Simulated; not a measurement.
# NiPt3: further runs on a relaxed guess, part 2 of 4

This session takes a relaxed cell of NiPt3 and sets out to compute bands, density of states and charges, tighten the relaxation and compute its phonons.

DFT PBE, scalar-relativistic, plane waves, PAW. The steps go on from the part before.

### Step 3. Changed: xc rpbe, preconditioner resta

The input, input.yaml:

```yaml
crystal:
  lattice:
    - [2.7455408116, 0.0, 0.0]
    - [-1.3727704058, 2.37770809, 0.0]
    - [0.0, 0.0, 9.0330362]
  atoms:
    - { symbol: Ni, position: [0.0, 0.0, 0.5], spin: 1.01 }
    - { symbol: Pt, position: [0.0, 0.0, 0.0], spin: 0.19 }
    - { symbol: Pt, position: [0.3333333333, 0.6666666667, 0.268081], spin: 0.29 }
    - { symbol: Pt, position: [0.3333333333, 0.6666666667, 0.731919], spin: 0.29 }
basis:
  ecutwfc: 420
kpoints:
  mp_grid: { grid: [18, 18, 6] }
hamiltonian:
  xc: rpbe
scf:
  occupations: { method: gaussian, width: 0.1 }
  mixing: { preconditioner: resta }
output:
  forces: true
  eigenvalues: true
  stress: true
magnetization:
  spin_polarized: true
```

Command:

```
$ dft run input.yaml --threads 4 --pin off --max-ram 8192MiB --backend cpu --events-out ev --progress --plain --runs-dir out
```

Standard output:

```text
Warning: RAYON_NUM_THREADS=4 ignored (pool sized by the plan → 4); use --threads N
Engine: dft, aarch64-unknown-linux-gnu
Pseudopotentials: kind: paw
Pseudopotential: Ni, paw, valence charge 18, recommended cutoff 420 eV (normal), Ni.paw
Pseudopotential: Pt, paw, valence charge 18, recommended cutoff 420 eV (normal), Pt.paw
Functional definition: RPBE
  parameter kappa = 0.804
  parameter beta = 0.06672455060314922
  exchange = rpbe_x(kappa = kappa, mu = beta*pi^2/3)
  correlation = pbe_c(beta = beta)
Crystal: 4 atoms, lattice volume = 58.969 Å³
Basis set: ecut = 420 eV, 1165 PW (Γ), exchange–correlation on 40×40×128 points (8 copies of the dense FFT grid, shifted against one another)
Bands: 45, of which v1, the nominal top of the filled ones, is band 36 counted from 1 (35 counted from 0)
Symmetry: 12 space group operations
Space group: P-6m2 (ITA 187), of the structure as read, at distance tolerance 3.9e-5 Å
Magnetic group: BNS 187.209 (UNI 1439), of the structure as read, at distance tolerance 3.9e-5 Å
k-points: 148 of 1944 (time reversal used)
Non-local potential: Ni, projectors of the file, l = 0: 3, l = 1: 2, l = 2: 3, l = 3: 1
Non-local potential: Pt, projectors of the file, l = 0: 3, l = 1: 2, l = 2: 2, l = 3: 1
PAW form: soft (Blöchl's): semilocal exchange-correlation on the pseudo side does not see the compensation charge
PAW frozen core: Ni, regenerated for the run's functional, and the local potential with it (the file was generated under x = pbe(κ = 0.804, μ = 0.2195149727645171), c = pbe(β = 0.06672455060314922))
PAW frozen core: Pt, regenerated for the run's functional, and the local potential with it (the file was generated under x = pbe(κ = 0.804, μ = 0.2195149727645171), c = pbe(β = 0.06672455060314922))
PAW one-centre angular grid: Ni, 590 points (default); XC on 64 Gauss nodes
PAW one-centre angular grid: Pt, 590 points (default); XC on 64 Gauss nodes
Initial density: superposition of atomic densities (chi_scale 0.1, normalization cell)
Starting moments: Σ|m| = 1.78 μB on 4 of 4 sites
Initial wavefunctions: pseudopotential atomic-orbital guess
Functional: x = rpbe, c = pbe(β = 0.06672455060314922)
SCF iter   1: F=—  HF=-43453.938674 eV  |F-HF|=—  |Δ(HF+E_count)|=         —  Δρ=4.58e-2 (↑4.12e-2 ↓4.58e-2)  dr2=8.03e0  dr2_m=2.50e-2  M=1.397 μB ∫|m|=1.430 μB  β_m=0.30  ethr=3.10e-3  ⟨swp⟩=5.8  Hψ=43919  notcnv=0  defer=135
Mixer restart at iter 1: flushing history
preconditioner: resta → none: no Penn estimate of ε∞ (the spectrum reads as a metal's), so the residual is mixed unfiltered; type scf.mixing.eps_inf to filter at a value of your own  [metal: Δε(μ)=0.001 eV  Ē_g=9.435 eV  σ=0.100 eV  W_gap=0.01  ℏωp=30.6 eV]
SCF iter   2: F=—  HF=-43457.354121 eV  |F-HF|=—  |Δ(HF+E_count)|=    3.42e0  Δρ=1.26e-1 (↑2.28e-2 ↓1.26e-1)  dr2=3.48e1  dr2_m=2.27e0  M=2.453 μB ∫|m|=2.525 μB  β_m=0.14  ethr=3.10e-3  ⟨swp⟩=3.2  Hψ=24966  notcnv=0  defer=733  recentre
SCF iter   3: F=—  HF=-43454.042174 eV  |F-HF|=—  |Δ(HF+E_count)|=    3.31e0  Δρ=3.14e-2 (↑2.84e-2 ↓3.14e-2)  dr2=3.79e0  dr2_m=1.02e-2  M=1.513 μB ∫|m|=1.559 μB  β_m=0.11  ethr=3.10e-3  ⟨swp⟩=2.9  Hψ=23628  notcnv=0  defer=723
SCF iter   4: F=—  HF=-43454.518158 eV  |F-HF|=—  |Δ(HF+E_count)|=   4.76e-1  Δρ=1.80e-2 (↑1.78e-2 ↓1.80e-2)  dr2=3.56e-1  dr2_m=6.46e-2  M=1.782 μB ∫|m|=1.843 μB  β_m=0.23  ethr=3.10e-3  ⟨swp⟩=2.1  Hψ=17331  notcnv=0  defer=725
SCF iter   5: F=—  HF=-43454.911865 eV  |F-HF|=—  |Δ(HF+E_count)|=   3.94e-1  Δρ=9.49e-3 (↑5.22e-3 ↓9.49e-3)  dr2=1.41e-1  dr2_m=7.48e-3  M=1.686 μB ∫|m|=1.778 μB  β_m=0.26  ethr=4.94e-4  ⟨swp⟩=2.1  Hψ=21883  notcnv=0  defer=717
SCF iter   6: F=—  HF=-43454.983584 eV  |F-HF|=—  |Δ(HF+E_count)|=   7.17e-2  Δρ=9.33e-3 (↑2.64e-3 ↓9.33e-3)  dr2=6.43e-2  dr2_m=1.28e-2  M=1.657 μB ∫|m|=1.760 μB  β_m=0.63  ethr=1.96e-4  ⟨swp⟩=1.6  Hψ=15348  notcnv=0  defer=712
SCF iter   7: F=—  HF=-43455.093441 eV  |F-HF|=—  |Δ(HF+E_count)|=   1.10e-1  Δρ=6.25e-3 (↑6.25e-3 ↓3.35e-3)  dr2=2.22e-1  dr2_m=5.43e-3  M=1.602 μB ∫|m|=1.721 μB  β_m=0.47  ethr=8.94e-5  ⟨swp⟩=2.0  Hψ=25187  notcnv=0  defer=722  recentre
SCF iter   8: F=—  HF=-43455.069046 eV  |F-HF|=—  |Δ(HF+E_count)|=   2.44e-2  Δρ=2.94e-3 (↑1.13e-3 ↓2.94e-3)  dr2=3.44e-3  dr2_m=2.13e-3  M=1.616 μB ∫|m|=1.739 μB  β_m=0.54  ethr=8.94e-5  ⟨swp⟩=2.0  Hψ=21616  notcnv=0  defer=737
SCF iter   9: F=—  HF=-43455.069339 eV  |F-HF|=—  |Δ(HF+E_count)|=   2.94e-4  Δρ=5.04e-4 (↑4.14e-4 ↓5.04e-4)  dr2=4.01e-5  dr2_m=9.81e-5  M=1.622 μB ∫|m|=1.745 μB  β_m=0.73  ethr=4.78e-6  ⟨swp⟩=1.9  Hψ=15089  notcnv=0  defer=736
SCF iter  10: F=—  HF=-43455.069352 eV  |F-HF|=—  |Δ(HF+E_count)|=   1.26e-5  Δρ=8.98e-4 (↑1.68e-4 ↓8.98e-4)  dr2=6.38e-4  dr2_m=1.07e-4  M=1.629 μB ∫|m|=1.752 μB  β_m=0.73  ethr=5.57e-8  ⟨swp⟩=2.0  Hψ=24071  notcnv=0  defer=735
SCF iter  11: F=—  HF=-43455.069347 eV  |F-HF|=—  |Δ(HF+E_count)|=   4.75e-6  Δρ=9.88e-5 (↑9.88e-5 ↓9.71e-5)  dr2=8.13e-6  dr2_m=3.90e-6  M=1.626 μB ∫|m|=1.749 μB  β_m=0.67  ethr=5.57e-8  ⟨swp⟩=2.0  Hψ=24269  notcnv=0  defer=736
SCF iter  12: F=—  HF=-43455.069348 eV  |F-HF|=—  |Δ(HF+E_count)|=   5.46e-7  Δρ=4.35e-5 (↑1.10e-5 ↓4.35e-5)  dr2=3.22e-7  dr2_m=3.15e-7  M=1.626 μB ∫|m|=1.749 μB  β_m=0.78  ethr=1.13e-8  ⟨swp⟩=2.0  Hψ=19135  notcnv=0  defer=736
SCF iter  13: F=—  HF=-43455.069348 eV  |F-HF|=—  |Δ(HF+E_count)|=   1.86e-7  Δρ=1.09e-4 (↑1.85e-5 ↓1.09e-4)  dr2=1.29e-5  dr2_m=1.76e-6  M=1.627 μB ∫|m|=1.750 μB  β_m=0.78  ethr=4.48e-10  ⟨swp⟩=2.0  Hψ=24229  notcnv=0  defer=736
SCF iter  14: F=—  HF=-43455.069349 eV  |F-HF|=—  |Δ(HF+E_count)|=   4.84e-7  Δρ=3.93e-5 (↑1.54e-5 ↓3.93e-5)  dr2=3.18e-6  dr2_m=1.41e-7  M=1.626 μB ∫|m|=1.750 μB  β_m=0.58  ethr=4.48e-10  ⟨swp⟩=2.1  Hψ=24285  notcnv=0  defer=736
SCF iter  15: F=—  HF=-43455.069348 eV  |F-HF|=—  |Δ(HF+E_count)|=   1.34e-7  Δρ=8.10e-6 (↑4.21e-6 ↓8.10e-6)  dr2=2.02e-7  dr2_m=9.04e-9  M=1.627 μB ∫|m|=1.750 μB  β_m=0.66  ethr=4.48e-10  ⟨swp⟩=2.0  Hψ=15860  notcnv=0  defer=736
SCF iter  16: F=—  HF=-43455.069348 eV  |F-HF|=—  |Δ(HF+E_count)|=  9.68e-10  Δρ=2.21e-6 (↑2.21e-6 ↓2.00e-6)  dr2=3.19e-8  dr2_m=1.25e-9  M=1.627 μB ∫|m|=1.750 μB  β_m=0.49  ethr=2.81e-10  ⟨swp⟩=1.0  Hψ=13323  notcnv=0  defer=736
SCF iter  17: F=-43455.069348 eV  HF=-43455.069348 eV  |F-HF|=3.25e-8  |Δ(HF+E_count)|=   2.71e-9  Δρ=4.25e-6 (↑6.03e-7 ↓4.25e-6)  dr2=3.41e-8  dr2_m=2.27e-9  M=1.627 μB ∫|m|=1.750 μB  ethr=4.43e-11  ⟨swp⟩=8.3  Hψ=49153  notcnv=0
SCF 1 converged in 17 iterations: F = -43455.069348 eV  dr2 = 3.41e-8
SCF converged after 17 iterations
Magnetization: 1.6268 μB (36.8134 up, 35.1866 down)
Absolute magnetization: 1.7504 μB (∫|ρ↑−ρ↓|, with the PAW one-centre terms)
Spin contamination: 0.0442 ħ² per cell (⟨S²⟩ above its minimum at these occupations)
Per-site moments (μB) at R_I (Å): [(0.9373456195195442, 1.083659396228437), (0.18607721023559418, 1.1325355847915386), (0.27277847843450476, 1.0836593962284373), (0.27277847843450453, 1.083659396228437)]
Free energy (F): -43455.069348 eV
Harris-Foulkes:  -43455.069348 eV  (|F-HF|=3.25e-8)
Internal energy: -43455.027342 eV  (E = F + TS)
E sigma→0 (E₀):  -43455.048345 eV
Entropy (-TS):   -0.042006 eV (-10.502 meV/atom)
Fermi energy:    21.134993 eV
--- Per-component energies (eV) ---
  E_band       = -728.573172
  E_kinetic    = 2192.497179
  E_local      = -8419.318468  (includes V_loc(G=0)·N_el)
  E_nonlocal   = 1236.190211
  E_hartree    = 3335.180621
  E_xc         = -869.864698
  E_vxc        = -1016.092419  (∫ρ·V_xc dr)
  E_paw        = -30040.204188  (= ΣΔE_a)
  E_vpaw       = -1392.219076  (= ΣTr[D̂ρ^β])
  E_aug_tail   = 0.001124  (compensation charges beyond the density's cutoff)
  E_ewald      = -10889.352814
  E_core_change = -0.156309  (= ΣΔE_core)
  E_smearing   = -0.042006  (= −TS)
  E_closure    = -0.000000  (closes the sum)
  Σ components = -43455.069348   (vs F -43455.069348, Δ=0.00e0)
--- Forces (eV/Å), atoms counted from 1 ---
  atom   1  Ni     0.00000000    -0.00000000     0.00000000
  atom   2  Pt     0.00000000     0.00000000     0.00000000
  atom   3  Pt    -0.00000000     0.00000000    -0.03205645
  atom   4  Pt    -0.00000000     0.00000000     0.03205645
  max |Σ_I F_I| component: 0.00e0 eV/Å
--- Stress (GPa, compression-positive) ---
        4.456783       0.000000       0.000000
        0.000000       4.456783       0.000000
        0.000000       0.000000       4.184913
  P = ⅓ Tr σ = 4.3662 GPa (43.662 kbar)
--- Band table (eV; the first three rows and the last of 296) ---
  k-point 0 ↑: bands = ["-82.6873", "-77.3669", "-77.3668", "-77.1428", "-43.1757", "-42.8816", "-42.8816", "-31.6096", "-31.5743", "-31.4623", "-31.4623", "-31.4615", "-31.4615", "-31.2655", "-31.2655", "-31.2568", "11.4921", "12.9593", "13.5275", "15.0805", "17.0485", "17.1320", "17.4549", "17.4549", "17.5698", "17.5698", "17.8075", "17.8075", "18.7397", "18.8487", "18.8487", "18.9974", "18.9974", "19.9931", "19.9931", "20.2706", "20.2706", "20.6607", "20.6607", "20.8487", "26.4379", "33.5852", "34.0353", "36.5132", "36.5938"]
  k-point 1 ↑: bands = ["-82.6873", "-77.3669", "-77.3668", "-77.1428", "-43.1757", "-42.8816", "-42.8816", "-31.6101", "-31.5738", "-31.4623", "-31.4623", "-31.4615", "-31.4615", "-31.2655", "-31.2655", "-31.2569", "11.5493", "12.7680", "13.6280", "15.0893", "16.9527", "17.4052", "17.4529", "17.4529", "17.5694", "17.5694", "17.8086", "17.8086", "18.7441", "18.8240", "18.8240", "19.0480", "19.0480", "19.9240", "19.9240", "20.3065", "20.3065", "20.5275", "20.6697", "20.6697", "26.8652", "32.4369", "34.8348", "36.4232", "36.6826"]
  k-point 2 ↑: bands = ["-82.6873", "-77.3669", "-77.3668", "-77.1428", "-43.1757", "-42.8816", "-42.8816", "-31.6111", "-31.5727", "-31.4623", "-31.4623", "-31.4615", "-31.4615", "-31.2655", "-31.2655", "-31.2570", "11.7095", "12.4263", "13.7444", "15.1039", "16.9122", "17.4498", "17.4498", "17.5666", "17.5666", "17.8124", "17.8124", "17.9069", "18.7798", "18.7909", "18.7909", "19.1430", "19.1430", "19.7993", "19.8002", "19.8002", "20.3531", "20.3531", "20.6877", "20.6877", "27.9117", "30.9533", "35.3808", "36.2498", "36.8852"]
  k-point 147 ↓: bands = ["-81.5385", "-77.1768", "-77.1768", "-77.0054", "-41.9721", "-41.8390", "-41.8384", "-31.5667", "-31.5633", "-31.5594", "-31.5582", "-31.4399", "-31.4131", "-31.2868", "-31.2660", "-31.0874", "16.0684", "16.2463", "16.4044", "16.4914", "16.5723", "16.7663", "17.0795", "17.0945", "17.2838", "17.4040", "18.5330", "18.5735", "18.7169", "19.3504", "20.2643", "20.7203", "20.7518", "20.9097", "20.9353", "21.1235", "25.0017", "26.1352", "26.2085", "26.5685", "26.5979", "27.9546", "29.8085", "30.0419", "30.4945"]
```

Wall time 35 s (4 threads of Arm Neoverse V1, shared host); peak memory 0.79 GiB.

| run | ending | energy change | pressure (GPa) | gap (eV) | abs. moment (μB) | force (eV/Å) | cycles | time |
| --- | --- | --- | --- | --- | --- | --- | --- | --- |
| step 2 | converged | - | 0.0 | 0.00 | 1.68 | 0.00 | - | 63 s |
| variant | converged | not comparable | 4.4 | 0.00 | 1.75 | 0.03 | 17 | 35 s |

A change of functional puts the total energy on another scale; the pressure goes from 0.0 to 4.4 GPa, the absolute moment goes from 1.68 to 1.75 μB and the largest force goes from 0.00 to 0.03 eV/Å. At this fixed cell a higher pressure means that this functional prefers a larger volume than the reference.

(Part 2 of 4 ends here.)
